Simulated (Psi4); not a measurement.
# BSiH3ClO (SMILES [SiH3]O[B]Cl) at UTPSS/cc-pVDZ

What is the vertical ionisation energy of BSiH3ClO at UTPSS/cc-pVDZ? 

Program for the calculation: Psi4 1.11.

1 further run of the same task is left out (set aside as unsound or not needed).

**1. The system as given**

BSiH3ClO: 7 atoms, total charge 0, spin state doublet. SMILES: `[SiH3]O[B]Cl`. The coordinates come from a PBE0-D4/def2-TZVP relaxation. This is one conformer, not always the lowest.

Bond lengths: Si1–O2 1.667 Å, O2–B3 1.324 Å, B3–Cl4 1.747 Å, Si1–H5 1.480 Å, Si1–H6 1.482 Å, Si1–H7 1.480 Å. Angles: Si1–O2–B3 133.9°, O2–B3–Cl4 123.5°, O2–Si1–H5 107.1°, O2–Si1–H6 109.9°, O2–Si1–H7 107.2°, H5–Si1–H6 110.9°, H5–Si1–H7 110.6°, H6–Si1–H7 110.9°.

**2. A single-point energy at UTPSS/cc-pVDZ**

File bclh3osi.dat:

```
memory 2200 mb

molecule geom {
  0 2
  Si    -1.08281307     1.46529364     0.70826935
  O      0.08484870    -1.22529842    -0.44144002
  B      2.37387396    -1.96928359    -1.12741061
  Cl     3.03301043    -4.98282985    -2.30376512
  H     -2.27012799     0.86322689     3.16736996
  H      0.97434279     3.33839017     1.02271978
  H     -2.99767255     2.38181081    -1.11191485
  units au
  symmetry c1
}

set {
  basis cc-pVDZ
  reference uks
  puream true
  e_convergence 1e-09
  d_convergence 1e-08
  scf_type pk
  dft_radial_points 99
  dft_spherical_points 590
  maxiter 100
}

e, wfn = energy("tpss", return_wfn=True)
oeprop(wfn, "QUADRUPOLE", "MAYER_INDICES", "WIBERG_LOWDIN_INDICES", title="TPSS")
```

Command:

```bash
$ psi4 -n 1 bclh3osi.dat bclh3osi.out
```

bclh3osi.out:

```text
[...]
  Running in c1 symmetry.
[...]
  Nuclear repulsion =  174.532066936539962
[...]
  Multiplicity = 2
[...]
  Nalpha       = 24
  Nbeta        = 23
[...]
    Number of basis functions: 79
[...]
   @UKS iter   1:  -851.48351766510507   -1.72164e-01   8.68902e-03 ADIIS/DIIS
[...]
   @UKS iter  13:  -851.68255060818115   -3.41061e-13   7.05119e-09 DIIS
[...]
   @S^2 Observed:                7.529651408E-01
[...]
    Orbital Energies [Eh]
    ---------------------
    Alpha Occupied:
       1A   -101.005175     2A    -65.744837     3A    -18.942964
       4A     -9.245086     5A     -7.022919     6A     -7.016383
       7A     -7.014922     8A     -6.686303     9A     -5.165657
      10A     -3.543688    11A     -3.538948    12A     -3.538918
      13A     -0.989330    14A     -0.780959    15A     -0.569035
      16A     -0.461054    17A     -0.413366    18A     -0.394255
      19A     -0.393757    20A     -0.328226    21A     -0.326627
      22A     -0.295743    23A     -0.294966    24A     -0.173355
    Alpha Virtual:
      25A     -0.049342    26A     -0.014456    27A      0.040207
[...]
  @UKS Final Energy:  -851.68255060818115
   => Energetics <=
    Nuclear Repulsion Energy =            174.5320669365399624
    One-Electron Energy =               -1521.9095149811855663
    Two-Electron Energy =                 558.7664569869192519
    DFT Exchange-Correlation Energy =     -63.0715595504546513
    Empirical Dispersion Energy =           0.0000000000000000
    VV10 Nonlocal Energy =                  0.0000000000000000
    Total Energy =                       -851.6825506081811454
[...]
 Multipole Moments:
 ------------------------------------------------------------------------------------
     Multipole            Electronic (a.u.)      Nuclear  (a.u.)        Total (a.u.)
 ------------------------------------------------------------------------------------
 L = 1.  Multiply by 2.5417464519 to convert [e a0] to [Debye]
 Dipole X            :          4.8732947           -5.3556156           -0.4823209
 Dipole Y            :         -7.0127664            7.6142246            0.6014582
 Dipole Z            :         -3.3463951            3.6447657            0.2983705
 Magnitude           :                                                    0.8266864
 L = 2.  Multiply by 1.3450342976 to convert [e a0^2] to [Debye ang]
 Quadrupole XX       :       -203.4119218          174.3036398          -29.1082820
 Quadrupole XY       :        235.5423161         -236.6467358           -1.1044197
[...]
```

Wall time 73 s (1 thread of AMD EPYC 7R43 (Zen 3), shared host); peak memory 1.3 GiB.

**3. The singlet cation, same level**

File bclh3osi.py:

```python
import psi4

psi4.set_memory(2200000000)
psi4.set_num_threads(1)
psi4.core.set_output_file('psi4.out', False)

mol = psi4.geometry("""
1 1
Si
O 1 1.667081
B 2 1.324393 1 133.86115
Cl 3 1.747065 2 123.47715 1 -179.8049
H 1 1.479746 2 107.12332 3 -121.62942
H 1 1.481626 5 110.93089 2 -119.91879
H 1 1.479782 5 110.62371 6 -123.52434
units angstrom
symmetry c1
no_reorient
no_com
""")

options = {'basis': 'cc-pVDZ', 'puream': True, 'e_convergence': 1e-09, 'd_convergence': 1e-08, 'scf_type': 'pk', 'dft_radial_points': 99, 'dft_spherical_points': 590}
psi4.set_options(options)

result, w = psi4.energy('tpss', return_wfn=True)
psi4.oeprop(w, 'DIPOLE', 'WIBERG_LOWDIN_INDICES', 'QUADRUPOLE', title='TPSS')
print('E =', round(result, 9))
```

Command:

```bash
$ python bclh3osi.py
```

psi4.out:

```text
[...]
  Running in c1 symmetry.
[...]
  Nuclear repulsion =  174.532044236239756
[...]
  Multiplicity = 1
[...]
  Nalpha       = 23
  Nbeta        = 23
[...]
    Number of basis functions: 79
[...]
   @RKS iter   1:  -851.21602057248037    9.53329e-02   8.01557e-03 ADIIS/DIIS
[...]
   @RKS iter  12:  -851.38336607840733   -5.11591e-12   2.50535e-09 DIIS
[...]
    Orbital Energies [Eh]
    ---------------------
    Doubly Occupied:
       1A   -101.281070     2A    -65.918600     3A    -19.214783
       4A     -9.517647     5A     -7.297940     6A     -7.287498
       7A     -7.286881     8A     -7.014367     9A     -5.341892
      10A     -3.721663    11A     -3.714059    12A     -3.713646
      13A     -1.248507    14A     -1.039329    15A     -0.805455
      16A     -0.673960    17A     -0.664735    18A     -0.636080
      19A     -0.616848    20A     -0.550503    21A     -0.542959
      22A     -0.499147    23A     -0.490860
[...]
  @RKS Final Energy:  -851.38336607840733
   => Energetics <=
    Nuclear Repulsion Energy =            174.5320442362397557
    One-Electron Energy =               -1510.9202802517706914
    Two-Electron Energy =                 547.7205777221805647
    DFT Exchange-Correlation Energy =     -62.7157077850568996
    Empirical Dispersion Energy =           0.0000000000000000
    VV10 Nonlocal Energy =                  0.0000000000000000
    Total Energy =                       -851.3833660784073345
[...]
 Multipole Moments:
 ------------------------------------------------------------------------------------
     Multipole            Electronic (a.u.)      Nuclear  (a.u.)        Total (a.u.)
 ------------------------------------------------------------------------------------
 L = 1.  Multiply by 2.5417464519 to convert [e a0] to [Debye]
 Dipole X            :         -0.0046294            0.0066740            0.0020446
 Dipole Y            :         -2.5684325            1.8827956           -0.6856369
 Dipole Z            :          9.5649297           -9.8182696           -0.2533399
 Magnitude           :                                                    0.7309468
 L = 2.  Multiply by 1.3450342976 to convert [e a0^2] to [Debye ang]
 Quadrupole XX       :        -36.0002745           10.5747820          -25.4254925
 Quadrupole XY       :         -0.0978418            0.0931979           -0.0046439
[...]
```

On the terminal:

```text
E = -851.383366078
```

Wall time 47 s (1 thread of AMD EPYC 7R43 (Zen 3), shared host); peak memory 1.3 GiB.

**4. Results**

Level: UTPSS/cc-pVDZ.

| quantity | value |
| --- | --- |
| doublet BSiH3ClO: total energy | -851.68255 Eh |
| doublet BSiH3ClO: dipole moment | 2.10 D |
| doublet BSiH3ClO: HOMO energy (highest over α and β) | -4.72 eV |
| doublet BSiH3ClO: LUMO energy (lowest over α and β) | -2.35 eV |
| doublet BSiH3ClO: ⟨S²⟩ | 0.753 |
| singlet cation: total energy | -851.38337 Eh |
| singlet cation: HOMO energy | -13.36 eV |
| singlet cation: LUMO energy | -11.24 eV |
| singlet cation: HOMO–LUMO gap | 2.12 eV |
| vertical ionisation energy (to the singlet cation) | 8.141 eV |

The vertical ionisation energy comes to 8.14 eV (786 kJ/mol). Only the singlet of the ionised species was computed; a triplet could lie lower.
